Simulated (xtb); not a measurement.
# One shape, several levels: doublet C2H5N2Si

Aim: a comparison of 3 runs (GFN2-xTB, GFN0-xTB, GFN1-xTB) of doublet C2H5N2Si. 

The results are computed with xtb 6.7.1.

5 further runs of the same task are left out: 1 that didn't finish, 4 set aside as unsound or not needed.

## Step 1: The molecule

C2H5N2Si has 10 atoms, charge 0, and is taken as a doublet. SMILES of the parent species: `CN[SiH-]C#N`. The shape is that of a GFN2-xTB optimisation. This is one conformer, not always the lowest. That shape belongs to the parent species and isn't relaxed for this state.

Bond lengths: C1–N2 1.430 Å, N2–Si3 1.780 Å, Si3–C4 1.846 Å, C4–N5 1.164 Å, C1–H6 1.103 Å, C1–H7 1.111 Å, C1–H8 1.092 Å, N2–H9 1.013 Å, Si3–H10 1.518 Å. Some angles: C1–N2–Si3 118.6°, N2–Si3–C4 102.3°, Si3–C4–N5 162.3°, C1–N2–H9 110.7°, Si3–N2–H9 111.9°, N2–C1–H6 111.5°, N2–C1–H7 114.5°, N2–C1–H8 108.1°, N2–Si3–H10 103.7°, C4–Si3–H10 98.5°.

## Step 2: Energy and gradient at GFN2-xTB (run 1)

Contents of coord:

```
$coord angs
    -0.6431900    -0.9811300     0.4844500  C
     0.0154400     0.1657600     1.0279300  N
     1.1414300     1.0724200    -0.0099300  Si
     0.0713200     1.5352200    -1.4409800  C
    -0.4538200     2.1470800    -2.2799300  N
    -1.4312500    -1.3538900     1.1604500  H
     0.0294500    -1.8378400     0.2674800  H
    -1.1137000    -0.6871200    -0.4558400  H
     0.4224700    -0.0488100     1.9309000  H
     1.9618400    -0.0116900    -0.6845300  H
$end
```

The run is started by

```sh
$ xtb coord --uhf 1 --gfn2 --grad > coord.out
```

Log:

```text
* xtb version 6.7.1
[...]
          :  # basis functions                  31          :
[...]
          :  # electrons                        27          :
[...]
          :  Hamiltonian                  GFN2-xTB          :
[...]
          :  net charge                          0          :
          :  unpaired electrons                  1          :
[...]
   *** convergence criteria satisfied after 13 iterations ***
[...]
         ::                     SUMMARY                     ::
         :::::::::::::::::::::::::::::::::::::::::::::::::::::
         :: total energy             -14.291896516237 Eh    ::
         :: gradient norm              0.075991290943 Eh/a0 ::
         :: HOMO-LUMO gap              2.305927059192 eV    ::
         ::.................................................::
         :: SCC energy               -14.492782125165 Eh    ::
         :: -> isotropic ES            0.026135123617 Eh    ::
         :: -> anisotropic ES          0.003053961327 Eh    ::
         :: -> anisotropic XC          0.020622104328 Eh    ::
         :: -> dispersion             -0.006345100803 Eh    ::
         :: repulsion energy           0.200885608928 Eh    ::
         :: add. restraining           0.000000000000 Eh    ::
         :: total charge               0.000000000000 e     ::
         :::::::::::::::::::::::::::::::::::::::::::::::::::::
[...]
        14        1.0000           -0.3273562              -8.9078 (HOMO)
        15                         -0.2426150              -6.6019 (LUMO)
[...]
          | TOTAL ENERGY              -14.291896516237 Eh   |
          | GRADIENT NORM               0.075991290943 Eh/α |
          | HOMO-LUMO GAP               2.305927059192 eV   |
           -------------------------------------------------
[...]
```

Standard error:

```text
normal termination of xtb
```

Run time: 0.022 s. Hardware: 1 thread of Arm Neoverse V2, shared host.

## Step 3: Energy and gradient at GFN0-xTB (run 2)

Contents of input.xyz:

```xyz
10

C     -0.64319    -0.98113     0.48445
N      0.01544     0.16576     1.02793
Si     1.14143     1.07242    -0.00993
C      0.07132     1.53522    -1.44098
N     -0.45382     2.14708    -2.27993
H     -1.43125    -1.35389     1.16045
H      0.02945    -1.83784     0.26748
H     -1.11370    -0.68712    -0.45584
H      0.42247    -0.04881     1.93090
H      1.96184    -0.01169    -0.68453
```

The run is started by

```sh
$ xtb --grad --gfn 0 --json -c 0 --uhf 1 -- input.xyz > input.out
```

Log:

```text
* xtb version 6.7.1
[...]
          :  # basis functions                  36          :
[...]
          :  # electrons                        27          :
[...]
 Zeroth order Hamiltonian       ...        0 min,  0.000 sec ( 17.548%)
[...]
         ::                     SUMMARY                     ::
         :::::::::::::::::::::::::::::::::::::::::::::::::::::
         :: total energy             -14.608812715897 Eh    ::
         :: gradient norm              0.057978350529 Eh/a0 ::
         :: HOMO-LUMO gap              1.540517719485 eV    ::
         ::.................................................::
         :: H0 energy                -14.633571036278 Eh    ::
         :: repulsion energy           0.204178356607 Eh    ::
         :: electrostat energy        -0.153063650930 Eh    ::
         :: -> Gsolv                   0.000000000000 Eh    ::
         ::    -> Gsasa                0.000000000000 Eh    ::
         ::    -> Gshift               0.000000000000 Eh    ::
         :: dispersion energy         -0.002696593239 Eh    ::
         :: short-range corr.         -0.023659792058 Eh    ::
         :: add. restraining           0.000000000000 Eh    ::
         :: total charge              -0.000000000000 e     ::
         :::::::::::::::::::::::::::::::::::::::::::::::::::::
[...]
        14        1.0000           -0.3423178              -9.3149 (HOMO)
        15                         -0.2857048              -7.7744 (LUMO)
[...]
          | TOTAL ENERGY              -14.608812715897 Eh   |
          | GRADIENT NORM               0.057978350529 Eh/α |
          | HOMO-LUMO GAP               1.540517719485 eV   |
           -------------------------------------------------
[...]
```

Standard error:

```text
normal termination of xtb
```

Wall time 0.022 s (1 thread of Arm Neoverse V2, shared host).

## Step 4: Energy and gradient at GFN1-xTB (run 3)

Contents of struc.xyz:

```xyz
10

C     -0.643190    -0.981130     0.484450
N      0.015440     0.165760     1.027930
Si     1.141430     1.072420    -0.009930
C      0.071320     1.535220    -1.440980
N     -0.453820     2.147080    -2.279930
H     -1.431250    -1.353890     1.160450
H      0.029450    -1.837840     0.267480
H     -1.113700    -0.687120    -0.455840
H      0.422470    -0.048810     1.930900
H      1.961840    -0.011690    -0.684530
```

The run is started by

```sh
$ xtb --grad -u 1 --gfn 1 -- struc.xyz | tee struc.out
```

Log:

```text
* xtb version 6.7.1
[...]
          :  # basis functions                  36          :
[...]
          :  # electrons                        27          :
[...]
          :  Hamiltonian                  GFN1-xTB          :
[...]
          :  net charge                          0          :
          :  unpaired electrons                  1          :
[...]
   *** convergence criteria satisfied after 11 iterations ***
[...]
         ::                     SUMMARY                     ::
         :::::::::::::::::::::::::::::::::::::::::::::::::::::
         :: total energy             -15.065126111681 Eh    ::
         :: gradient norm              0.063249329650 Eh/a0 ::
         :: HOMO-LUMO gap              2.501148725300 eV    ::
         ::.................................................::
         :: SCC energy               -15.256024274437 Eh    ::
         :: -> electrostatic           0.028521583295 Eh    ::
         :: repulsion energy           0.194545066431 Eh    ::
         :: dispersion energy         -0.003646903675 Eh    ::
         :: halogen bond corr.         0.000000000000 Eh    ::
         :: add. restraining           0.000000000000 Eh    ::
         :: total charge               0.000000000000 e     ::
         :::::::::::::::::::::::::::::::::::::::::::::::::::::
[...]
        14        1.0000           -0.3545969              -9.6491 (HOMO)
        15                         -0.2626814              -7.1479 (LUMO)
[...]
          | TOTAL ENERGY              -15.065126111681 Eh   |
          | GRADIENT NORM               0.063249329650 Eh/α |
          | HOMO-LUMO GAP               2.501148725300 eV   |
           -------------------------------------------------
[...]
```

Standard error:

```text
normal termination of xtb
```

Run time: 0.022 s. Hardware: 1 thread of Arm Neoverse V2, shared host.

## Step 5: Overview of the runs

| run | level | energy (Eh) | dipole moment (D) | HOMO energy (eV) | LUMO energy (eV) | wall time |
| --- | --- | --- | --- | --- | --- | --- |
| 1 | GFN2-xTB | -14.291897 | 4.84 | -8.91 | -6.60 | 0.022 s |
| 2 | GFN0-xTB | -14.608813 | 7.54 | -9.31 | -7.77 | 0.022 s |
| 3 | GFN1-xTB | -15.065126 | 5.05 | -9.65 | -7.15 | 0.022 s |

## Step 6: What came out

| quantity | value |
| --- | --- |
| run 3: total energy | -15.06513 Eh |
| run 3: dipole moment | 5.05 D |
| run 3: HOMO energy (partly filled) | -9.65 eV |
| run 3: LUMO energy | -7.15 eV |
| run 3: dispersion energy | -9.57 kJ/mol |
| run 3: largest force on an atom | 2.104 eV/Å |

**Reading.** The dipole moment (its size) runs from 4.84 D (GFN2-xTB) to 7.54 D (GFN0-xTB). Force-field and semi-empirical energies have zeros of their own, so their totals don't compare. All runs together took 0.066 s, the longest 0.022 s.
